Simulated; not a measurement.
# CH₄BInOSi: inputs that go wrong

3 inputs were typed for CH₄BInOSi. Each is run as it stands; the log then has to tell whether the result can be used.

Program: an electronic-structure code, Gaussian basis. Level of theory: the settings change from run to run. These are calculated values, not measurements.

## (1) The relaxed structure

An earlier PBE0-D4 in a triple-zeta def2 set relaxation fixed the geometry. In takes a core potential in def2 sets; no spin-orbit term is included.

9 atoms, charge 0, spin multiplicity 1.

Atoms are counted from 1 here; the program's logs count them from 0.

Bond lengths: O1–C2 1.155 Å, C2–B4 1.432 Å, In3–B4 2.069 Å, In3–H6 1.697 Å, B4–Si5 1.974 Å, Si5–H7 1.495 Å, Si5–H8 1.491 Å, Si5–H9 1.491 Å. Angles: O1–C2–B4 179.5°, B4–In3–H6 176.0°, C2–B4–In3 112.7°, C2–B4–Si5 128.1°, In3–B4–Si5 119.1°, B4–Si5–H7 109.1°, B4–Si5–H8 113.5°, B4–Si5–H9 113.6°, H7–Si5–H8 106.5°, H7–Si5–H9 106.5°, H8–Si5–H9 107.1°.

## (2) Try 1

in.yaml reads:

```yaml
crystal:
  periodic: [false, false, false]
  atoms:
    - {symbol: O, position_ang: [1.304114, -2.779400, -0.214778]}
    - {symbol: C, position_ang: [0.899716, -1.702607, -0.107473]}
    - {symbol: In, position_ang: [1.832483, 0.985846, 0.616020]}
    - {symbol: B, position_ang: [0.388057, -0.371395, 0.022334]}
    - {symbol: Si, position_ang: [-1.454507, 0.262256, -0.292780]}
    - {symbol: H, position_ang: [2.934754, 2.182641, 1.099118]}
    - {symbol: H, position_ang: [-1.517088, 1.734065, -0.035931]}
    - {symbol: H, position_ang: [-1.924075, 0.056252, -1.692857]}
    - {symbol: H, position_ang: [-2.463462, -0.367647, 0.606347]}
basis:
  gaussian: {orbitals: def2-SVP}
total_charge: 1
magnetization: {spin_polarized: true, initial_magnetization: 2}
hamiltonian: {xc: {name: BHLYP}}
scf: {lower_state_search: off}
output: {forces: true}
```

Started as:

```
> dft run in.yaml --threads 4 --pin off --events-out ev --progress --plain --max-ram 10444MiB
```

The program printed:

```text
Error: a molecule whose nuclei and cores have a total charge of 58 cannot have a net charge of 1 together with 2 unpaired electrons
```

Wall time 0.05 s (4 threads of AMD EPYC 9R45, shared host).

What is wrong: The program refused the input. The number of unpaired electrons doesn't fit the electron count. Cure: make charge and initial_magnetization agree: an even electron count takes an even number of unpaired electrons.

## (3) Try 2

in.yaml reads:

```yaml
crystal:
  periodic: [false, false, false]
  atoms:
    - {symbol: O, position_ang: [1.281724, -2.743351, -0.233709]}
    - {symbol: C, position_ang: [0.913669, -1.733761, -0.115839]}
    - {symbol: In, position_ang: [1.808019, 0.994672, 0.678665]}
    - {symbol: B, position_ang: [0.410873, -0.381667, 0.007676]}
    - {symbol: Si, position_ang: [-1.475263, 0.289876, -0.269780]}
    - {symbol: H, position_ang: [2.983850, 2.177555, 1.137951]}
    - {symbol: H, position_ang: [-1.458798, 1.719202, -0.050587]}
    - {symbol: H, position_ang: [-1.923456, 0.031537, -1.688974]}
    - {symbol: H, position_ang: [-2.519884, -0.359349, 0.604695]}
basis:
  gaussian: {orbitals: def2-mTZVP, fitting: {mean_field: cc-pVTZ-jkfit}}
magnetization: {spin_polarized: true, initial_magnetization: 1}
hamiltonian: {xc: {name: B97}, pseudopotentials: {relativity: none}}
output: {forces: true}
```

The command is unchanged.

The program printed:

```text
Error: a molecule whose nuclei and cores have a total charge of 58 cannot have a net charge of 0 together with 1 unpaired electrons
```

Run time: 0.05 s. Hardware: 4 threads of AMD EPYC 9R45, shared host.

**Diagnosis.** Refused before any calculation. The number of unpaired electrons doesn't fit the electron count. Its coordinates are also moved off the relaxed structure (shortest distance 1.08 Å, against 1.16 Å), and have to be restored too. Cure: make charge and initial_magnetization agree: an even electron count takes an even number of unpaired electrons.

## (4) Try 3

in.yaml reads:

```yaml
crystal:
  periodic: [false, false, false]
  atoms:
    - {symbol: O, position_ang: [1.304114, -2.779400, -0.214778]}
    - {symbol: C, position_ang: [0.899716, -1.702607, -0.107473]}
    - {symbol: In, position_ang: [1.832483, 0.985846, 0.616020]}
    - {symbol: B, position_ang: [0.388057, -0.371395, 0.022334]}
    - {symbol: Si, position_ang: [-1.454507, 0.262256, -0.292780]}
    - {symbol: H, position_ang: [2.934754, 2.182641, 1.099118]}
    - {symbol: h, position_ang: [-1.517088, 1.734065, -0.035931]}
    - {symbol: H, position_ang: [-1.924075, 0.056252, -1.692857]}
    - {symbol: H, position_ang: [-2.463462, -0.367647, 0.606347]}
basis:
  gaussian: {orbitals: def2-SVPD}
hamiltonian: {xc: {name: PBE-QIDH}}
output: {forces: true}
```

Launched as before.

The program printed:

```text
Error: YAML parse error: error: line 10 column 16: `h` is not an element symbol (H … Og, case-exact)
  --> <input>:10:16
   |
 8 |     - {symbol: Si, position_ang: [-1.454507, 0.262256, -0.292780]}
 9 |     - {symbol: H, position_ang: [2.934754, 2.182641, 1.099118]}
10 |     - {symbol: h, position_ang: [-1.517088, 1.734065, -0.035931]}
   |                ^ `h` is not an element symbol (H … Og, case-exact)
11 |     - {symbol: H, position_ang: [-1.924075, 0.056252, -1.692857]}
12 |     - {symbol: H, position_ang: [-2.463462, -0.367647, 0.606347]}
   |
```

Run time: 0.05 s. Hardware: 4 threads of AMD EPYC 9R45, shared host.

What is wrong: Refused before any calculation. An element symbol is wrong. To mend it, correct the symbol.

## (5) Summary

| try | level | ended | cause | time |
| --- | --- | --- | --- | --- |
| 1 | BHLYP/def2-SVP | refused | the number of unpaired electrons doesn't fit the electron count | 0.05 s |
| 2 | B97/def2-mTZVP | refused | the number of unpaired electrons doesn't fit the electron count | 0.05 s |
| 3 | PBE-QIDH/def2-SVPD | refused | an element symbol is wrong | 0.05 s |

In words: 3 refused. A refusal costs next to no computing time.
